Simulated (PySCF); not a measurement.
# C₅H₈Si: core binding energies at several levels of theory, part 3 of 4

PySCF 2.14.0. Atoms count from 0. The steps go on from the part before.

## 8. Core holes by ΔSCF: SCAN, X2C

Job settings and geometry (Å):

```
{"job": {"kind": "xps", "basis": "pcX-1"}, "charge": 0, "multiplicity": 1}
C      2.925829    -0.522401     0.080561
C      1.763122    -0.201281    -0.039344
C      0.360897     0.172722    -0.150339
C     -0.205706     1.069570     0.995426
Si    -1.873406     0.213529     0.706384
C     -0.668354    -1.000474    -0.114152
H      3.956049    -0.808275     0.180167
H      0.227269     0.713443    -1.104299
H     -0.055017     2.150598     0.874282
H      0.222286     0.760367     1.962499
H     -2.766574     0.930259    -0.255044
H     -2.680884    -0.237264     1.880456
H     -0.343783    -1.763742     0.611297
H     -0.868667    -1.492324    -1.075335
```

Level: delta-SCF UKS SCAN, pcX-1 on the ionised atom, pcseg-1 elsewhere, spin-free X2C.

The program printed:

```text
ground state, core basis on atom 0 (C), 138 functions
  cycle   1  E = -485.12523274  |g| = 5.43e-01
  cycle   2  E = -485.05374730  |g| = 7.15e-01
  cycle   3  E = -485.20044477  |g| = 1.56e-01
  cycle   4  E = -485.20521953  |g| = 8.88e-02
  cycle   5  E = -485.20714307  |g| = 2.30e-02
  cycle   6  E = -485.20727795  |g| = 4.97e-03
  cycle   7  E = -485.20728559  |g| = 1.02e-03
  cycle   8  E = -485.20728586  |g| = 3.06e-04
  E(ground) = -485.24914972 Eh
hole in C 1s of atom 0
  cycle   1  E = -473.97593737  |g| = 1.50e+00
  cycle   2  E = -471.71781722  |g| = 2.36e+00
  cycle   3  E = -474.31481884  |g| = 6.22e-01
  cycle   4  E = -474.43605328  |g| = 4.87e-01
  cycle   5  E = -474.52746092  |g| = 2.30e-01
  cycle   6  E = -474.55076010  |g| = 5.44e-02
  cycle   7  E = -474.55263306  |g| = 1.55e-02
  cycle   8  E = -474.55292726  |g| = 8.31e-03
  cycle   9  E = -474.55310268  |g| = 5.45e-03
  cycle  10  E = -474.55317797  |g| = 2.80e-03
  cycle  11  E = -474.55318835  |g| = 1.49e-03
  cycle  12  E = -474.55319044  |g| = 3.62e-04
  E(ion) = -474.59401545 Eh   <S^2> = 0.8242   hole on atom = 1.000   binding energy = 289.941 eV
ground state, core basis on atom 1 (C), 138 functions
  cycle   1  E = -485.20534691  |g| = 6.36e-02
  cycle   2  E = -485.19824336  |g| = 1.76e-01
  cycle   3  E = -485.20630030  |g| = 9.20e-03
  cycle   4  E = -485.20631330  |g| = 5.08e-03
  cycle   5  E = -485.20632021  |g| = 7.93e-04
  cycle   6  E = -485.20631989  |g| = 3.02e-04
  E(ground) = -485.24834818 Eh
hole in C 1s of atom 1
  cycle   1  E = -473.96478493  |g| = 1.51e+00
  cycle   2  E = -471.14058655  |g| = 2.34e+00
  cycle   3  E = -474.24688274  |g| = 5.93e-01
  cycle   4  E = -474.41525037  |g| = 4.91e-01
  cycle   5  E = -474.49128635  |g| = 2.77e-01
  cycle   6  E = -474.52832046  |g| = 8.42e-02
  cycle   7  E = -474.53238991  |g| = 2.08e-02
  cycle   8  E = -474.53287033  |g| = 1.12e-02
  cycle   9  E = -474.53324936  |g| = 7.45e-03
  cycle  10  E = -474.53343385  |g| = 4.92e-03
  cycle  11  E = -474.53347731  |g| = 2.58e-03
  cycle  12  E = -474.53348852  |g| = 6.06e-04
  cycle  13  E = -474.53348871  |g| = 4.35e-04
  E(ion) = -474.57430126 Eh   <S^2> = 0.8682   hole on atom = 1.000   binding energy = 290.456 eV
ground state, core basis on atom 2 (C), 138 functions
  cycle   1  E = -485.20568493  |g| = 4.68e-02
  cycle   2  E = -485.20382983  |g| = 9.47e-02
  cycle   3  E = -485.20603174  |g| = 2.44e-02
  cycle   4  E = -485.20618131  |g| = 4.68e-03
  cycle   5  E = -485.20618604  |g| = 1.20e-03
  cycle   6  E = -485.20618786  |g| = 3.23e-04
  E(ground) = -485.24716866 Eh
hole in C 1s of atom 2
  cycle   1  E = -473.92084831  |g| = 1.52e+00
  cycle   2  E = -472.78459412  |g| = 2.08e+00
  cycle   3  E = -474.26565446  |g| = 6.70e-01
  cycle   4  E = -474.33406900  |g| = 5.37e-01
  cycle   5  E = -474.49181083  |g| = 8.05e-02
  cycle   6  E = -474.49463111  |g| = 2.24e-02
  cycle   7  E = -474.49494459  |g| = 6.20e-03
  cycle   8  E = -474.49499519  |g| = 3.39e-03
  cycle   9  E = -474.49501720  |g| = 2.56e-03
  cycle  10  E = -474.49503191  |g| = 1.73e-03
  cycle  11  E = -474.49504448  |g| = 1.01e-03
  cycle  12  E = -474.49505058  |g| = 5.97e-04
  cycle  13  E = -474.49505435  |g| = 2.96e-04
  E(ion) = -474.53559227 Eh   <S^2> = 0.7773   hole on atom = 1.000   binding energy = 291.477 eV
ground state, core basis on atom 3 (C), 138 functions
  cycle   1  E = -485.20418338  |g| = 4.10e-02
  cycle   2  E = -485.20379682  |g| = 5.52e-02
  cycle   3  E = -485.20453314  |g| = 7.65e-03
  cycle   4  E = -485.20452657  |g| = 8.84e-03
  cycle   5  E = -485.20454877  |g| = 1.84e-03
  cycle   6  E = -485.20454885  |g| = 2.64e-04
  E(ground) = -485.24580111 Eh
hole in C 1s of atom 3
  cycle   1  E = -473.96445644  |g| = 1.51e+00
  cycle   2  E = -472.94400609  |g| = 1.99e+00
  cycle   3  E = -474.41047285  |g| = 5.17e-01
  cycle   4  E = -474.37531643  |g| = 5.49e-01
  cycle   5  E = -474.54026404  |g| = 1.08e-01
  cycle   6  E = -474.54601526  |g| = 3.12e-02
  cycle   7  E = -474.54652785  |g| = 5.33e-03
  cycle   8  E = -474.54654624  |g| = 3.10e-03
  cycle   9  E = -474.54655547  |g| = 1.43e-03
  cycle  10  E = -474.54655916  |g| = 7.65e-04
  cycle  11  E = -474.54656048  |g| = 4.98e-04
  E(ion) = -474.58674948 Eh   <S^2> = 0.7709   hole on atom = 1.000   binding energy = 290.048 eV
ground state, core basis on atom 4 (Si), 150 functions
  cycle   1  E = -485.30176109  |g| = 1.83e-01
  cycle   2  E = -485.30132708  |g| = 5.90e-02
  cycle   3  E = -485.30052983  |g| = 7.66e-02
  cycle   4  E = -485.30201488  |g| = 2.57e-02
  cycle   5  E = -485.30217504  |g| = 7.18e-03
  cycle   6  E = -485.30218909  |g| = 4.23e-04
  E(ground) = -485.30141335 Eh
hole in Si 1s of atom 4
  cycle   1  E = -416.37702787  |g| = 4.35e+00
  cycle   2  E = -415.30339131  |g| = 2.43e+00
  cycle   3  E = -408.91800621  |g| = 2.84e+00
  cycle   4  E = -417.35443959  |g| = 3.84e-01
  cycle   5  E = -417.39276635  |g| = 2.91e-01
  cycle   6  E = -417.43307712  |g| = 1.23e-01
  cycle   7  E = -417.44010757  |g| = 5.19e-02
  cycle   8  E = -417.44140922  |g| = 1.81e-02
  cycle   9  E = -417.44158976  |g| = 3.53e-03
  cycle  10  E = -417.44159708  |g| = 1.31e-03
  cycle  11  E = -417.44159742  |g| = 4.06e-04
  E(ion) = -417.44929345 Eh   <S^2> = 0.7525   hole on atom = 1.000   binding energy = 1846.350 eV
hole in Si 2p of atom 4
  cycle   1  E = -481.03342560  |g| = 1.23e+00
  cycle   2  E = -479.94293969  |g| = 1.54e+00
  cycle   3  E = -481.09583436  |g| = 6.21e-01
  cycle   4  E = -481.34339337  |g| = 1.83e-01
  cycle   5  E = -481.31884410  |g| = 2.79e-01
  cycle   6  E = -481.36068907  |g| = 3.87e-02
  cycle   7  E = -481.36148051  |g| = 1.33e-02
  cycle   8  E = -481.36157720  |g| = 3.41e-03
  cycle   9  E = -481.36158365  |g| = 8.53e-04
  cycle  10  E = -481.36158381  |g| = 2.84e-04
  E(ion) = -481.37288955 Eh   <S^2> = 0.7519   hole on atom = 1.002   binding energy = 106.901 eV
  2p3/2 = 106.687 eV   2p1/2 = 107.308 eV
```

It took 44 s on 1 thread of Arm Neoverse V1, shared host; peak memory 0.53 GiB.

The holes in one table. −ε is the ground-state orbital energy:

| hole | stands for | environment | ΔSCF (eV; 2p as the shell's mean) | −ε (eV) | ⟨S²⟩ |
| --- | --- | --- | --- | --- | --- |
| C1s on C0 | C0 | terminal alkyne carbon | 289.94 | 273.2 | 0.824 |
| C1s on C1 | C1 | alkyne carbon | 290.46 (doubtful) | 273.5 | 0.868 |
| C1s on C2 | C2 | propargylic sp3 CH | 291.48 | 274.7 | 0.777 |
| C1s on C3 | C3, C5 | sp3 CH2 bonded to Si | 290.05 | 273.5 | 0.771 |
| Si1s on Si4 | Si4 | silicon bonded to 2 C, 2 H, in a 4-membered ring | 1846.35 | 1793.4 | 0.753 |
| Si2p on Si4 | Si4 | silicon bonded to 2 C, 2 H, in a 4-membered ring | 106.89 | 96.2 | 0.752 |

Each hole run stands for the others of its class of like atoms.

Doubtful: the ion did not converge, its hole moved, or its ⟨S²⟩ is well above 0.75.

With the spin-orbit splitting: Si4 2p3/2 106.69, 2p1/2 107.31 eV. The table gives each 2p level as the mean over the whole 2p shell (two parts 2p3/2, one part 2p1/2), which differs a little from the single hole in the log.

## 9. X-ray photoelectron lines: SCAN, X2C

Settings changed since step 8:

```diff
@@ -1,2 +1,2 @@
-{"job": {"kind": "xps", "basis": "pcX-1"}, "charge": 0, "multiplicity": 1}
+{"job": {"kind": "xps", "basis": "def2-TZVP"}, "charge": 0, "multiplicity": 1}
 C      2.925829    -0.522401     0.080561
```

Level: delta-SCF UKS SCAN, def2-TZVP on the ionised atom, pcseg-1 elsewhere, spin-free X2C.

The program printed:

```text
ground state, core basis on atom 0 (C), 145 functions
  cycle   1  E = -485.14069344  |g| = 5.53e-01
  cycle   2  E = -485.06263881  |g| = 7.37e-01
  cycle   3  E = -485.21979052  |g| = 1.56e-01
  cycle   4  E = -485.22457538  |g| = 8.87e-02
  cycle   5  E = -485.22653370  |g| = 2.09e-02
  cycle   6  E = -485.22664652  |g| = 5.25e-03
  cycle   7  E = -485.22665368  |g| = 9.78e-04
  cycle   8  E = -485.22665319  |g| = 3.32e-04
  E(ground) = -485.26905772 Eh
hole in C 1s of atom 0
  cycle   1  E = -473.99375791  |g| = 1.46e+00
  cycle   2  E = -471.63840761  |g| = 2.26e+00
  cycle   3  E = -474.28961759  |g| = 6.53e-01
  cycle   4  E = -474.44476695  |g| = 4.80e-01
  cycle   5  E = -474.52726228  |g| = 2.50e-01
  cycle   6  E = -474.55580421  |g| = 5.84e-02
  cycle   7  E = -474.55799595  |g| = 1.64e-02
  cycle   8  E = -474.55830464  |g| = 8.62e-03
  cycle   9  E = -474.55849461  |g| = 5.77e-03
  cycle  10  E = -474.55859277  |g| = 3.09e-03
  cycle  11  E = -474.55860906  |g| = 1.78e-03
  cycle  12  E = -474.55861246  |g| = 4.72e-04
  E(ion) = -474.59972084 Eh   <S^2> = 0.8219   hole on atom = 1.000   binding energy = 290.327 eV
ground state, core basis on atom 1 (C), 145 functions
  cycle   1  E = -485.22654505  |g| = 3.66e-02
  cycle   2  E = -485.22433429  |g| = 9.84e-02
  cycle   3  E = -485.22687271  |g| = 9.24e-03
  cycle   4  E = -485.22689463  |g| = 1.94e-03
  cycle   5  E = -485.22689616  |g| = 6.14e-04
  cycle   6  E = -485.22689831  |g| = 2.60e-04
  E(ground) = -485.26957285 Eh
hole in C 1s of atom 1
  cycle   1  E = -473.98483310  |g| = 1.47e+00
  cycle   2  E = -471.09662065  |g| = 2.24e+00
  cycle   3  E = -474.20299566  |g| = 6.46e-01
  cycle   4  E = -474.42648776  |g| = 4.89e-01
  cycle   5  E = -474.49467814  |g| = 2.86e-01
  cycle   6  E = -474.53478802  |g| = 8.96e-02
  cycle   7  E = -474.53932658  |g| = 2.22e-02
  cycle   8  E = -474.53978854  |g| = 1.10e-02
  cycle   9  E = -474.54013868  |g| = 7.94e-03
  cycle  10  E = -474.54035715  |g| = 5.54e-03
  cycle  11  E = -474.54044731  |g| = 2.83e-03
  cycle  12  E = -474.54046128  |g| = 1.02e-03
  cycle  13  E = -474.54046330  |g| = 7.81e-04
  cycle  14  E = -474.54046373  |g| = 3.70e-04
  E(ion) = -474.58150289 Eh   <S^2> = 0.8631   hole on atom = 1.000   binding energy = 290.837 eV
ground state, core basis on atom 2 (C), 145 functions
  cycle   1  E = -485.22530220  |g| = 2.84e-02
  cycle   2  E = -485.22434077  |g| = 6.59e-02
  cycle   3  E = -485.22547903  |g| = 1.15e-02
  cycle   4  E = -485.22551279  |g| = 2.60e-03
  cycle   5  E = -485.22551507  |g| = 7.28e-04
  cycle   6  E = -485.22551326  |g| = 2.11e-04
  E(ground) = -485.26704640 Eh
hole in C 1s of atom 2
  cycle   1  E = -473.93910327  |g| = 1.48e+00
  cycle   2  E = -472.77916755  |g| = 2.00e+00
  cycle   3  E = -474.23078753  |g| = 7.19e-01
  cycle   4  E = -474.34729144  |g| = 5.25e-01
  cycle   5  E = -474.49721331  |g| = 7.74e-02
  cycle   6  E = -474.49992091  |g| = 2.34e-02
  cycle   7  E = -474.50026205  |g| = 6.98e-03
  cycle   8  E = -474.50031874  |g| = 4.10e-03
  cycle   9  E = -474.50034515  |g| = 2.92e-03
  cycle  10  E = -474.50036177  |g| = 1.82e-03
  cycle  11  E = -474.50037478  |g| = 1.06e-03
  cycle  12  E = -474.50038144  |g| = 6.60e-04
  cycle  13  E = -474.50038415  |g| = 3.48e-04
  E(ion) = -474.54101518 Eh   <S^2> = 0.7770   hole on atom = 1.000   binding energy = 291.870 eV
ground state, core basis on atom 3 (C), 145 functions
  cycle   1  E = -485.22459665  |g| = 1.94e-02
  cycle   2  E = -485.22453916  |g| = 2.36e-02
  cycle   3  E = -485.22467907  |g| = 3.11e-03
  cycle   4  E = -485.22468210  |g| = 2.93e-03
  cycle   5  E = -485.22468446  |g| = 1.01e-03
  cycle   6  E = -485.22468456  |g| = 2.19e-04
  E(ground) = -485.26638920 Eh
hole in C 1s of atom 3
  cycle   1  E = -473.98264501  |g| = 1.48e+00
  cycle   2  E = -472.97945446  |g| = 1.86e+00
  cycle   3  E = -474.38467543  |g| = 5.64e-01
  cycle   4  E = -474.38711648  |g| = 5.40e-01
  cycle   5  E = -474.54440453  |g| = 1.11e-01
  cycle   6  E = -474.55054860  |g| = 3.25e-02
  cycle   7  E = -474.55110289  |g| = 5.46e-03
  cycle   8  E = -474.55112525  |g| = 3.17e-03
  cycle   9  E = -474.55113546  |g| = 1.49e-03
  cycle  10  E = -474.55113784  |g| = 7.91e-04
  cycle  11  E = -474.55113969  |g| = 5.04e-04
  cycle  12  E = -474.55114076  |g| = 3.83e-04
  E(ion) = -474.59141651 Eh   <S^2> = 0.7700   hole on atom = 1.000   binding energy = 290.481 eV
ground state, core basis on atom 4 (Si), 147 functions
  cycle   1  E = -485.25091163  |g| = 4.14e-02
  cycle   2  E = -485.25080990  |g| = 3.72e-02
  cycle   3  E = -485.25106786  |g| = 1.36e-02
  cycle   4  E = -485.25111001  |g| = 5.88e-03
  cycle   5  E = -485.25111762  |g| = 1.11e-03
  cycle   6  E = -485.25111978  |g| = 3.64e-04
  E(ground) = -485.25144140 Eh
hole in Si 1s of atom 4
  cycle   1  E = -416.30711628  |g| = 2.95e+00
  cycle   2  E = -413.56411343  |g| = 2.62e+00
  cycle   3  E = -402.88749190  |g| = 3.75e+00
  cycle   4  E = -417.11803541  |g| = 4.34e-01
  cycle   5  E = -417.17419313  |g| = 3.58e-01
  cycle   6  E = -417.22236949  |g| = 2.36e-01
  cycle   7  E = -417.24818502  |g| = 8.01e-02
  cycle   8  E = -417.25155156  |g| = 2.38e-02
  cycle   9  E = -417.25188738  |g| = 6.57e-03
  cycle  10  E = -417.25191373  |g| = 1.69e-03
  cycle  11  E = -417.25191529  |g| = 8.82e-04
  cycle  12  E = -417.25191581  |g| = 2.75e-04
  E(ion) = -417.26031480 Eh   <S^2> = 0.7524   hole on atom = 1.000   binding energy = 1850.133 eV
hole in Si 2p of atom 4
  cycle   1  E = -480.98182674  |g| = 1.19e+00
  cycle   2  E = -479.59351173  |g| = 1.62e+00
  cycle   3  E = -481.00771094  |g| = 6.54e-01
  cycle   4  E = -481.29007163  |g| = 1.71e-01
  cycle   5  E = -481.26232367  |g| = 2.83e-01
  cycle   6  E = -481.30525247  |g| = 4.50e-02
  cycle   7  E = -481.30632818  |g| = 1.34e-02
  cycle   8  E = -481.30642754  |g| = 3.70e-03
  cycle   9  E = -481.30643313  |g| = 8.74e-04
  cycle  10  E = -481.30643419  |g| = 3.17e-04
  E(ion) = -481.31968345 Eh   <S^2> = 0.7517   hole on atom = 1.003   binding energy = 106.989 eV
  2p3/2 = 106.784 eV   2p1/2 = 107.394 eV
```

Run time: 49 s. Hardware: 1 thread of Arm Neoverse V1, shared host; peak memory 0.52 GiB.

Binding energies by hole, beside the orbital energy of the ground state; the difference holds orbital relaxation and, for a density functional, its self-interaction error:

| hole | stands for | environment | ΔSCF (eV; 2p as the shell's mean) | −ε (eV) | ⟨S²⟩ |
| --- | --- | --- | --- | --- | --- |
| C1s on C0 | C0 | terminal alkyne carbon | 290.33 | 273.3 | 0.822 |
| C1s on C1 | C1 | alkyne carbon | 290.84 (doubtful) | 273.5 | 0.863 |
| C1s on C2 | C2 | propargylic sp3 CH | 291.87 | 274.7 | 0.777 |
| C1s on C3 | C3, C5 | sp3 CH2 bonded to Si | 290.48 | 273.5 | 0.770 |
| Si1s on Si4 | Si4 | silicon bonded to 2 C, 2 H, in a 4-membered ring | 1850.13 | 1794.3 | 0.752 |
| Si2p on Si4 | Si4 | silicon bonded to 2 C, 2 H, in a 4-membered ring | 106.99 | 96.2 | 0.752 |

Each hole run stands for the others of its class of like atoms.

Doubtful: the ion did not converge, its hole moved, or its ⟨S²⟩ is well above 0.75.

With the spin-orbit splitting: Si4 2p3/2 106.78, 2p1/2 107.39 eV. The table gives each 2p level as the mean over the whole 2p shell (two parts 2p3/2, one part 2p1/2), which differs a little from the single hole in the log.

(Continued in part 4 of 4.)
